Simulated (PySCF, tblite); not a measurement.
# C3H7BO2: Lewis adducts, NMR shifts

What do calculations give for the Lewis adducts, NMR shifts of C3H7BO2 (`B1OCCCO1`)?

Computed with tblite 0.8.0 and PySCF 2.14.0 and routines of our own; the level stands in each step. Atoms count from 0.

### Step 1. The system as given

13 atoms, charge 0, multiplicity 1; geometry from: start built from the parent or by distance geometry.

### Step 2. Optimising the geometry with GFN2-xTB

What the job is given:

```
{"job": {"kind": "relax", "xc": "GFN2-xTB", "basis": "xTB"}, "charge": 0, "multiplicity": 1}
B     -0.586600     1.623900     0.270600
O      0.781700     1.399100     0.661100
C      1.270600     0.237800    -0.008900
C      0.340200    -0.967300     0.199400
C     -1.117300    -0.612700    -0.126200
O     -1.567000     0.541200     0.550900
H     -0.821300     2.374000    -0.631900
H      2.283400     0.008500     0.359900
H      1.357200     0.451500    -1.104200
H      0.386000    -1.287500     1.293600
H      0.675600    -1.835000    -0.417700
H     -1.228800    -0.475300    -1.239300
H     -1.782400    -1.457200     0.157100
```

Started as:

```
$ OMP_NUM_THREADS=1 python redox_run.py task.json out
```

One launch serves the whole session: the jobs run in the order shown.

The log of the run:

```text
step      E/eV     max force
  0    -527.57434    2.574
  1    -527.80608    1.591
  2    -527.94321    1.116
  3    -527.99683    1.016
  4    -528.13547    1.361
  5    -528.23927    1.358
  6    -528.44188    1.456
  7    -528.57634    1.622
  8    -528.74668    1.313
  9    -528.97161    0.793
 10    -529.03167    0.814
 11    -529.11379    0.502
 12    -529.15220    0.553
 13    -529.17057    0.478
 14    -529.18364    0.448
 15    -529.20533    0.441
 16    -529.22716    0.347
 17    -529.24004    0.274
 18    -529.24620    0.220
 19    -529.24982    0.201
 20    -529.25412    0.179
 21    -529.25958    0.242
 22    -529.26526    0.243
 23    -529.26900    0.168
 24    -529.27105    0.118
 25    -529.27280    0.112
 26    -529.27478    0.120
 27    -529.27688    0.131
 28    -529.27907    0.146
 29    -529.28179    0.176
 30    -529.28601    0.212
 31    -529.29200    0.222
 32    -529.29765    0.167
 33    -529.30064    0.142
 34    -529.30173    0.081
 35    -529.30233    0.057
 36    -529.30271    0.041
 37    -529.30290    0.030
 38    -529.30299    0.026
 39    -529.30305    0.024
 40    -529.30310    0.016
 41    -529.30312    0.008
```

Relaxation path: (not every step is listed)

```csv
step,energy from step 0 (eV),largest force (eV/Å)
0,0.0000,2.5738
1,-0.2317,1.5913
2,-0.3689,1.1156
3,-0.4225,1.0160
4,-0.5611,1.3615
5,-0.6649,1.3582
6,-0.8675,1.4559
7,-1.0020,1.6222
8,-1.1723,1.3130
10,-1.4573,0.8141
12,-1.5779,0.5530
14,-1.6093,0.4478
16,-1.6528,0.3468
18,-1.6719,0.2199
20,-1.6798,0.1785
22,-1.6909,0.2428
24,-1.6967,0.1178
26,-1.7004,0.1198
28,-1.7047,0.1458
30,-1.7117,0.2116
32,-1.7233,0.1675
34,-1.7274,0.0814
36,-1.7284,0.0405
37,-1.7286,0.0299
38,-1.7287,0.0258
39,-1.7287,0.0238
40,-1.7288,0.0164
41,-1.7288,0.0079
```

Distances of close pairs at the start and the end, largest changes first:

```csv
bond,before (Å),after (Å),change (Å)
B0–O5,1.487,1.352,-0.136
B0–O1,1.441,1.352,-0.089
C3–H9,1.141,1.092,-0.049
B0–H6,1.197,1.168,-0.029
C4–H11,1.127,1.098,-0.029
C3–H10,1.116,1.089,-0.027
C2–H8,1.119,1.098,-0.021
C4–H12,1.112,1.095,-0.016
```

The final coordinates are the input of the step that follows.

### Step 3. Vibrational analysis with GFN2-xTB

What the job is given:

```
{"job": {"kind": "ir", "xc": "GFN2-xTB", "basis": "xTB"}, "charge": 0, "multiplicity": 1}
B     -0.590532     1.606462     0.231147
O      0.747581     1.435722     0.145764
C      1.270927     0.158833    -0.160033
C      0.327824    -0.954897     0.292941
C     -1.062113    -0.680758    -0.279821
O     -1.499958     0.626961     0.029968
H     -0.988128     2.671938     0.495765
H      2.240053     0.079300     0.344030
H      1.435476     0.099237    -1.243932
H      0.269040    -0.945821     1.383183
H      0.694049    -1.925399    -0.039218
H     -1.052251    -0.796393    -1.371671
H     -1.800744    -1.374211     0.136419
```

The log of the run:

```text
mode    cm-1     km/mol
  1     169.7      1.37
  2     259.9      0.23
  3     396.0     17.17
  4     448.3      6.88
  5     491.0      2.97
  6     698.4     14.81
  7     776.3     91.80
  8     870.5      8.07
  9     891.0      1.07
 10     914.3      4.14
 11     943.1      5.85
 12     985.8      2.97
 13    1029.1      1.55
 14    1111.6     23.17
 15    1124.9      7.90
 16    1172.3     77.40
 17    1177.3    175.08
 18    1190.9      8.73
 19    1238.3    300.43
 20    1242.6      1.42
 21    1322.0     10.00
 22    1331.6      8.85
 23    1341.7    147.98
 24    1458.3      1.53
 25    1474.2      3.69
 26    1482.8      0.38
 27    2672.7    148.59
 28    2891.1      0.41
 29    2895.8     88.06
 30    2934.4     56.82
 31    2935.0     25.79
 32    2990.3     38.94
 33    3008.8     36.35
ZPE 274.362  H(298)-E 290.977  G(298)-E 199.317 kJ/mol  S 307.43 J/(mol K)
```

The strongest bands and the atoms that carry them (share of the mass-weighted mode):

```csv
cm⁻¹,km/mol,atoms
776,91.8,"H6 68 %, B0 30 %"
1172,77.4,"H10 23 %, H9 20 %, B0 16 %"
1177,175.1,"O5 27 %, O1 27 %, B0 15 %, C4 13 %"
1238,300.4,"B0 30 %, H10 17 %"
1342,148.0,"H11 17 %, H8 17 %, B0 14 %"
2673,148.6,H6 92 %
2896,88.1,"H8 49 %, H11 37 %"
2934,56.8,"H12 75 %, H7 12 %"
```

### Step 4. Geometry optimisation at PBE0-D3(BJ)/ma-def2-SVP

The job, as its differences from that of step 3:

```diff
@@ -1,2 +1,2 @@
-{"job": {"kind": "ir", "xc": "GFN2-xTB", "basis": "xTB"}, "charge": 0, "multiplicity": 1}
+{"job": {"xc": "PBE0", "basis": "ma-def2-SVP", "d3": "d3bj", "grid": 1, "kind": "geom"}, "charge": 0, "multiplicity": 1}
 B     -0.590532     1.606462     0.231147
```

The log of the run:

```text
step   0  E = -293.37830692  max force = 0.017911
step   1  E = -293.37982314  max force = 0.001931
step   2  E = -293.37984436  max force = 0.000297
step   3  E = -293.37985126  max force = 0.001031
step   4  E = -293.37985383  max force = 0.000975
step   5  E = -293.37985895  max force = 0.000328
optimisation converged
```

Run time: 38 s. Hardware: 1 thread of Arm Neoverse V1, shared host; peak memory 0.58 GiB.

Step by step:

```csv
step,energy from step 0 (eV),largest force component (eV/Å)
0,0.0000,0.9210
1,-0.0413,0.0993
2,-0.0418,0.0153
3,-0.0420,0.0530
4,-0.0421,0.0501
5,-0.0422,0.0169
```

Distances of close pairs at the start and the end, largest changes first:

```csv
bond,before (Å),after (Å),change (Å)
B0–H6,1.168,1.204,+0.036
C3–H10,1.089,1.101,+0.012
C3–C4,1.528,1.517,-0.011
C3–H9,1.092,1.103,+0.011
C2–C3,1.528,1.517,-0.011
B0–O5,1.352,1.361,+0.009
B0–O1,1.352,1.361,+0.009
C4–H11,1.098,1.105,+0.007
```

The end geometry:

```csv
atom,x (Å),y (Å),z (Å)
B0,-0.6926,1.5805,0.2569
O1,0.6514,1.4843,0.0681
C2,1.2433,0.2399,-0.2514
C3,0.4113,-0.9164,0.2709
C4,-1.0259,-0.7605,-0.1895
O5,-1.5342,0.5176,0.1410
H6,-1.1575,2.6544,0.5405
H7,2.2551,0.2322,0.1821
H8,1.3556,0.1720,-1.3483
H9,0.4463,-0.9295,1.3731
H10,0.8239,-1.8742,-0.0817
H11,-1.0991,-0.8999,-1.2831
H12,-1.6803,-1.5102,0.2805
```

```csv
at the end point,value
point group (found at 0.08 Å tolerance),Cs
"rotational constants (GHz, main isotopes)","5.244, 4.866, 2.751"
dipole moment (D),3.22
```

### Step 5. Optimising the geometry with GFN2-xTB

This step treats C2H3N, `CC#N`.

What the job is given:

```
{"job": {"kind": "relax", "xc": "GFN2-xTB", "basis": "xTB"}, "charge": 0, "multiplicity": 1}
N      2.143300    -0.017800     0.006200
C      0.961000     0.005700    -0.014400
C     -0.478100     0.002300    -0.016900
H     -0.858100    -0.735900    -0.741200
H     -0.878800    -0.253200     0.998800
H     -0.883000     1.002900    -0.275600
```

The log of the run:

```text
step      E/eV     max force
  0    -236.29789    4.599
  1    -235.77639   16.599
  2    -236.40230    1.553
  3    -236.41569    0.648
  4    -236.42269    0.376
  5    -236.42394    0.228
  6    -236.42536    0.085
  7    -236.42575    0.106
  8    -236.42593    0.044
  9    -236.42596    0.020
 10    -236.42600    0.035
 11    -236.42605    0.061
 12    -236.42611    0.055
 13    -236.42614    0.024
 14    -236.42615    0.012
 15    -236.42615    0.015
 16    -236.42615    0.010
 17    -236.42616    0.003
```

Relaxation path: (the energy doesn't fall at every step)

```csv
step,energy from step 0 (eV),largest force (eV/Å)
0,0.0000,4.5991
1,0.5215,16.5991
2,-0.1044,1.5533
3,-0.1178,0.6485
4,-0.1248,0.3758
5,-0.1260,0.2281
6,-0.1275,0.0850
7,-0.1279,0.1063
8,-0.1280,0.0443
9,-0.1281,0.0198
10,-0.1281,0.0347
11,-0.1282,0.0610
12,-0.1282,0.0555
13,-0.1283,0.0244
14,-0.1283,0.0119
15,-0.1283,0.0149
16,-0.1283,0.0100
17,-0.1283,0.0032
```

Distances of close pairs at the start and the end, largest changes first:

```csv
bond,before (Å),after (Å),change (Å)
N0–C1,1.183,1.143,-0.040
C2–H4,1.121,1.089,-0.032
C2–H5,1.110,1.089,-0.021
C2–H3,1.102,1.089,-0.012
C1–C2,1.439,1.437,-0.002
```

The final coordinates are the input of the step that follows.

### Step 6. Vibrational analysis with GFN2-xTB

What the job is given:

```
{"job": {"kind": "ir", "xc": "GFN2-xTB", "basis": "xTB"}, "charge": 0, "multiplicity": 1}
N      2.092995    -0.004935     0.000799
C      0.950381    -0.001821    -0.003510
C     -0.486302     0.001998    -0.009053
H     -0.849452    -0.726965    -0.732517
H     -0.854722    -0.257537     0.982701
H     -0.846654     0.993241    -0.281570
```

The log of the run:

```text
mode    cm-1     km/mol
  1     387.7      3.72
  2     387.8      3.72
  3     993.6     10.00
  4     998.6     17.82
  5     998.6     17.82
  6    1367.8     23.34
  7    1426.9     10.42
  8    1427.0     10.40
  9    2422.7    197.15
 10    3018.8      6.56
 11    3018.9      6.57
 12    3020.6      3.52
ZPE 116.450  H(298)-E 128.405  G(298)-E 56.156 kJ/mol  S 242.32 J/(mol K)
```

Which atoms move in the most intense modes:

```csv
cm⁻¹,km/mol,atoms
994,10.0,"C2 44 %, N0 27 %, C1 10 %"
999,17.8,"H3 39 %, C2 19 %, H4 18 %, C1 13 %"
999,17.8,"H5 35 %, H4 26 %, C2 19 %, C1 13 %"
1368,23.3,"H4 25 %, H3 25 %, H5 25 %, C2 24 %"
1427,10.4,"H5 48 %, H4 33 %, H3 14 %"
1427,10.4,"H3 50 %, H4 31 %, H5 15 %"
2423,197.2,"C1 60 %, N0 39 %"
3019,6.6,"H4 53 %, H5 36 %"
```

### Step 7. Geometry optimisation at PBE0-D3(BJ)/ma-def2-SVP

This step treats C₂H₃N, `CC#N`.

The job, as its differences from that of step 6:

```diff
@@ -1,2 +1,2 @@
-{"job": {"kind": "ir", "xc": "GFN2-xTB", "basis": "xTB"}, "charge": 0, "multiplicity": 1}
+{"job": {"xc": "PBE0", "basis": "ma-def2-SVP", "d3": "d3bj", "grid": 1, "kind": "geom"}, "charge": 0, "multiplicity": 1}
 N      2.092995    -0.004935     0.000799
```

The log of the run:

```text
step   0  E = -132.49798970  max force = 0.037019
step   1  E = -132.49894004  max force = 0.001555
step   2  E = -132.49894302  max force = 0.000075
optimisation converged
```

It took 2.6 s on 1 thread of Arm Neoverse V1, shared host.

Along the way:

```csv
step,energy from step 0 (eV),largest force component (eV/Å)
0,0.0000,1.9036
1,-0.0259,0.0800
2,-0.0259,0.0039
```

Distances of close pairs at the start and the end, largest changes first:

```csv
bond,before (Å),after (Å),change (Å)
C1–C2,1.437,1.453,+0.016
N0–C1,1.143,1.157,+0.014
C2–H3,1.089,1.099,+0.010
C2–H4,1.089,1.099,+0.010
C2–H5,1.089,1.099,+0.010
```

Final coordinates:

```xyz
6
charge 0, multiplicity 1
N     2.1229   -0.0068    0.0004
C     0.9661   -0.0032   -0.0038
C    -0.4867    0.0014   -0.0090
H    -0.8658   -0.7309   -0.7358
H    -0.8704   -0.2589    0.9876
H    -0.8619    0.9977   -0.2829
```

```csv
at the end point,value
point group (found at 0.08 Å tolerance),C3v
"rotational constants (GHz, main isotopes)","157.0, 9.237, 9.237"
dipole moment (D),4.06
```

### Step 8. Single point (C3H7BO2): wB97X-D3(BJ)/ma-def2-SVP

Geometry: PBE0-D3(BJ)/ma-def2-SVP.

What the job is given:

```
{"job": {"kind": "sp", "xc": "wB97X", "basis": "ma-def2-SVP", "d3": "d3bj", "grid": 2}, "charge": 0, "multiplicity": 1}
B     -0.692613     1.580495     0.256912
O      0.651353     1.484348     0.068114
C      1.243347     0.239930    -0.251364
C      0.411268    -0.916366     0.270912
C     -1.025883    -0.760478    -0.189547
O     -1.534161     0.517619     0.140986
H     -1.157463     2.654365     0.540464
H      2.255086     0.232178     0.182091
H      1.355640     0.172035    -1.348306
H      0.446305    -0.929478     1.373099
H      0.823922    -1.874168    -0.081732
H     -1.099088    -0.899948    -1.283095
H     -1.680282    -1.510215     0.280547
```

The log of the run:

```text
coarse grid: 10856 points
cycle   1  E = -293.6517742766  dE =  1.099e+00  |g| = 7.419e-01  |ddm| = 3.974e+00
cycle   2  E = -293.6649971140  dE = -1.322e-02  |g| = 7.555e-01  |ddm| = 1.771e+00
cycle   3  E = -293.7646544861  dE = -9.966e-02  |g| = 4.611e-02  |ddm| = 8.048e-01
cycle   4  E = -293.7652463650  dE = -5.919e-04  |g| = 1.841e-02  |ddm| = 9.799e-02
cycle   5  E = -293.7653336558  dE = -8.729e-05  |g| = 4.563e-03  |ddm| = 3.870e-02
cycle   6  E = -293.7653396694  dE = -6.014e-06  |g| = 7.330e-04  |ddm| = 1.055e-02
final grid: 104856 points
cycle   7  E = -293.8203884161  dE = -2.750e-05  |g| = 6.533e-03  |ddm| = 3.859e-02
cycle   8  E = -293.8203880053  dE =  4.109e-07  |g| = 7.009e-03  |ddm| = 1.226e-02
cycle   9  E = -293.8203964222  dE = -8.417e-06  |g| = 2.065e-04  |ddm| = 5.943e-03
cycle  10  E = -293.8203964372  dE = -1.497e-08  |g| = 1.108e-04  |ddm| = 9.186e-04
cycle  11  E = -293.8203964404  dE = -3.228e-09  |g| = 2.007e-05  |ddm| = 2.017e-04
converged SCF energy = -293.8203964404
```

It took 9.2 s on 1 thread of Arm Neoverse V1, shared host; peak memory 0.76 GiB.

The fields below are evaluated on a grid from the run's orbitals.

Frontier orbitals at wB97X/ma-def2-SVP, with the share of their density that lies nearest to each atom:

```csv
orbital,energy (eV),lies on
HOMO,-10.94,"O1, O5 about 33 % each"
LUMO,1.48,"H8, H10, H11 about 14 % each; H6, H9 about 10 % each; H7, H12 about 8 % each"
```

ELF in a plane through or near 10 of the atoms.

Values, 10 rows by 14 columns:
```
0.00 0.00 0.00 0.00 0.00 0.00 0.00 0.00 0.00 0.00 0.00 0.00 0.00 0.00
0.00 0.00 0.00 0.00 0.00 0.00 0.00 0.02 0.05 0.00 0.00 0.00 0.00 0.00
0.00 0.00 0.00 0.00 0.10 0.34 0.02 0.89 0.99 0.29 0.00 0.00 0.00 0.00
0.00 0.00 0.00 0.00 0.34 0.91 0.64 0.69 0.88 0.04 0.00 0.00 0.00 0.00
0.00 0.01 0.84 0.94 0.24 0.83 0.70 0.56 0.83 0.66 0.89 0.03 0.00 0.00
0.00 0.03 0.99 1.00 0.44 0.28 0.14 0.57 0.26 0.99 1.00 0.20 0.00 0.00
0.00 0.00 0.21 0.18 0.19 0.59 0.80 0.13 0.51 0.05 0.10 0.00 0.00 0.00
0.00 0.00 0.00 0.00 0.36 0.74 0.11 0.91 0.99 0.28 0.00 0.00 0.00 0.00
0.00 0.00 0.00 0.00 0.00 0.01 0.00 0.43 0.72 0.02 0.00 0.00 0.00 0.00
0.00 0.00 0.00 0.00 0.00 0.00 0.00 0.00 0.00 0.00 0.00 0.00 0.00 0.00
```
The map spans 11.1 Å across and 9.5 Å up, centred on the molecule. Atoms in the plane (x, y in Å): B0 (-1.7, 0.0), O1 (-1.1, -1.2), C2 (0.3, -1.2), C3 (1.0, 0.0), C4 (0.3, 1.2), O5 (-1.1, 1.2), H6 (-2.9, 0.0), H7 (0.7, -2.1), H10 (2.0, 0.0), H12 (0.7, 2.2).

On the surface of density 0.002 e/bohr³ the electrostatic potential runs from -1.47 V near O5 to 1.09 V near H10.

### Step 9. Geometry optimisation with GFN2-xTB

This step treats C3H8BO2−, `[BH2-]1OCCCO1`.

What the job is given:

```
{"job": {"kind": "relax", "xc": "GFN2-xTB", "basis": "xTB"}, "charge": -1, "multiplicity": 1}
B     -0.676400     1.574400     0.251600
O      0.640600     1.493000     0.045100
C      1.260800     0.232300    -0.248200
C      0.408800    -0.901700     0.250300
C     -1.029100    -0.764300    -0.178200
O     -1.545200     0.515900     0.132200
H     -1.157000     2.660200     0.529500
H      2.266500     0.241200     0.187100
H      1.364600     0.165200    -1.349500
H      0.436900    -0.932200     1.378400
H      0.817000    -1.878100    -0.088600
H     -1.107500    -0.906700    -1.283200
H     -1.691500    -1.507900     0.297100
H     -1.010500     1.932800    -0.871000
```

The log of the run:

```text
step      E/eV     max force
  0    -544.79517    6.707
  1    -546.38902    3.869
  2    -547.16331    1.821
  3    -547.49840    1.304
  4    -547.59677    1.059
  5    -547.70699    0.483
  6    -547.72967    0.354
  7    -547.74363    0.259
  8    -547.75567    0.256
  9    -547.76288    0.180
 10    -547.76692    0.174
 11    -547.77095    0.178
 12    -547.77535    0.175
 13    -547.78031    0.204
 14    -547.78674    0.199
 15    -547.79503    0.263
 16    -547.80430    0.279
 17    -547.81286    0.201
 18    -547.81831    0.162
 19    -547.82073    0.114
 20    -547.82199    0.075
 21    -547.82270    0.056
 22    -547.82322    0.058
 23    -547.82381    0.059
 24    -547.82434    0.060
 25    -547.82472    0.046
 26    -547.82500    0.046
 27    -547.82532    0.045
 28    -547.82576    0.052
 29    -547.82622    0.054
 30    -547.82659    0.055
 31    -547.82688    0.060
 32    -547.82719    0.051
 33    -547.82753    0.049
 34    -547.82783    0.038
 35    -547.82806    0.035
 36    -547.82825    0.034
 37    -547.82843    0.029
 38    -547.82856    0.026
 39    -547.82863    0.028
 40    -547.82868    0.025
 41    -547.82875    0.030
 42    -547.82882    0.031
 43    -547.82888    0.017
 44    -547.82890    0.012
 45    -547.82891    0.008
```

The steps of the relaxation: (not every step is listed)

```csv
step,energy from step 0 (eV),largest force (eV/Å)
0,0.0000,6.7071
1,-1.5938,3.8690
2,-2.3681,1.8212
3,-2.7032,1.3044
4,-2.8016,1.0591
5,-2.9118,0.4834
6,-2.9345,0.3542
7,-2.9485,0.2591
8,-2.9605,0.2561
11,-2.9758,0.1776
14,-2.9916,0.1988
17,-3.0177,0.2012
20,-3.0268,0.0748
23,-3.0286,0.0588
26,-3.0298,0.0462
29,-3.0311,0.0545
32,-3.0320,0.0514
35,-3.0329,0.0348
38,-3.0334,0.0257
40,-3.0335,0.0251
41,-3.0336,0.0299
42,-3.0336,0.0309
43,-3.0337,0.0171
44,-3.0337,0.0117
45,-3.0337,0.0085
```

Close pairs (by a distance rule), those that changed most:

```csv
bond,before (Å),after (Å),change (Å)
B0–O1,1.336,1.513,+0.177
B0–O5,1.375,1.512,+0.138
O1–C2,1.435,1.374,-0.061
C4–O5,1.415,1.374,-0.041
C3–H9,1.129,1.093,-0.036
C2–C3,1.503,1.536,+0.033
C3–C4,1.507,1.536,+0.030
B0–H6,1.219,1.201,-0.019
```

The next job starts from the end point, and lists it.

### Step 10. Infrared spectrum with GFN2-xTB

What the job is given:

```
{"job": {"kind": "ir", "xc": "GFN2-xTB", "basis": "xTB"}, "charge": -1, "multiplicity": 1}
B     -0.746788     1.650565    -0.025916
O      0.710658     1.461692     0.333743
C      1.211404     0.293287    -0.188173
C      0.420568    -0.939623     0.275874
C     -1.050695    -0.718281    -0.107574
O     -1.556278     0.449679     0.410213
H     -1.156401     2.606705     0.573577
H      2.271759     0.195705     0.118605
H      1.186234     0.309668    -1.302007
H      0.494719    -1.018113     1.363330
H      0.812813    -1.855409    -0.182942
H     -1.112001    -0.723174    -1.220247
H     -1.665694    -1.562517     0.262785
H     -0.842098     1.773920    -1.258645
```

The log of the run:

```text
mode    cm-1     km/mol
  1     226.4      1.20
  2     233.4      0.12
  3     360.6      9.08
  4     428.2      0.70
  5     429.1      7.45
  6     580.9      1.84
  7     679.8    123.03
  8     730.6     71.39
  9     879.7     56.93
 10     896.5     31.34
 11     912.4      7.05
 12     975.1     38.38
 13     976.8     72.22
 14     998.5      2.50
 15    1068.5     66.81
 16    1122.1    196.65
 17    1133.3    221.36
 18    1149.3    148.29
 19    1190.5      1.86
 20    1220.4    169.50
 21    1233.7     19.08
 22    1282.8     11.41
 23    1321.8      0.07
 24    1345.5     27.80
 25    1360.0     86.55
 26    1464.3      5.34
 27    1483.3     17.04
 28    1495.7     10.91
 29    1967.0    508.28
 30    2352.2    464.11
 31    2659.2      5.99
 32    2672.8    372.27
 33    2755.5    335.29
 34    2762.4    104.54
 35    2892.1    183.32
 36    2961.9     80.05
ZPE 288.313  H(298)-E 305.629  G(298)-E 212.916 kJ/mol  S 310.96 J/(mol K)
```

The strongest bands and the atoms that carry them (share of the mass-weighted mode):

```csv
cm⁻¹,km/mol,atoms
1122,196.7,"C2 22 %, C4 21 %, O1 12 %, O5 12 %"
1133,221.4,"H13 31 %, H6 16 %, H9 11 %"
1220,169.5,"H13 46 %, H6 42 %"
1967,508.3,H13 93 %
2352,464.1,H6 93 %
2673,372.3,"H8 48 %, H11 38 %"
2756,335.3,"H12 49 %, H7 38 %"
2892,183.3,H10 93 %
```

### Step 11. Geometry optimisation at PBE0-D3(BJ)/ma-def2-SVP

This step treats C₃H₈BO₂−, `[BH2-]1OCCCO1`.

The job, as its differences from that of step 10:

```diff
@@ -1,2 +1,2 @@
-{"job": {"kind": "ir", "xc": "GFN2-xTB", "basis": "xTB"}, "charge": -1, "multiplicity": 1}
+{"job": {"xc": "PBE0", "basis": "ma-def2-SVP", "d3": "d3bj", "grid": 1, "kind": "geom"}, "charge": -1, "multiplicity": 1}
 B     -0.746788     1.650565    -0.025916
```

The log of the run:

```text
step   0  E = -293.97694738  max force = 0.014625
step   1  E = -293.97670855  max force = 0.012639
step   2  E = -293.97833261  max force = 0.008630
step   3  E = -293.97797849  max force = 0.013902
step   4  E = -293.97893666  max force = 0.002221
step   5  E = -293.97895842  max force = 0.000761
step   6  E = -293.97898326  max force = 0.001521
step   7  E = -293.97898752  max force = 0.000178
optimisation converged
```

It took 63 s on 1 thread of Arm Neoverse V1, shared host; peak memory 0.63 GiB.

The steps of the relaxation: (the energy doesn't fall at every step)

```csv
step,energy from step 0 (eV),largest force component (eV/Å)
0,0.0000,0.7520
1,0.0065,0.6499
2,-0.0377,0.4438
3,-0.0281,0.7149
4,-0.0541,0.1142
5,-0.0547,0.0391
6,-0.0554,0.0782
7,-0.0555,0.0092
```

Distances of close pairs at the start and the end, largest changes first:

```csv
bond,before (Å),after (Å),change (Å)
B0–H6,1.201,1.240,+0.040
B0–H13,1.243,1.273,+0.030
B0–O1,1.513,1.491,-0.022
B0–O5,1.512,1.491,-0.022
C3–H9,1.093,1.105,+0.012
C3–H10,1.097,1.108,+0.011
C3–C4,1.536,1.530,-0.007
C2–C3,1.536,1.530,-0.007
```

The final coordinates are the input of the step that follows.

```csv
at the end point,value
point group (found at 0.08 Å tolerance),Cs
"rotational constants (GHz, main isotopes)","4.989, 4.612, 2.692"
```

[end of part 1 of 4]
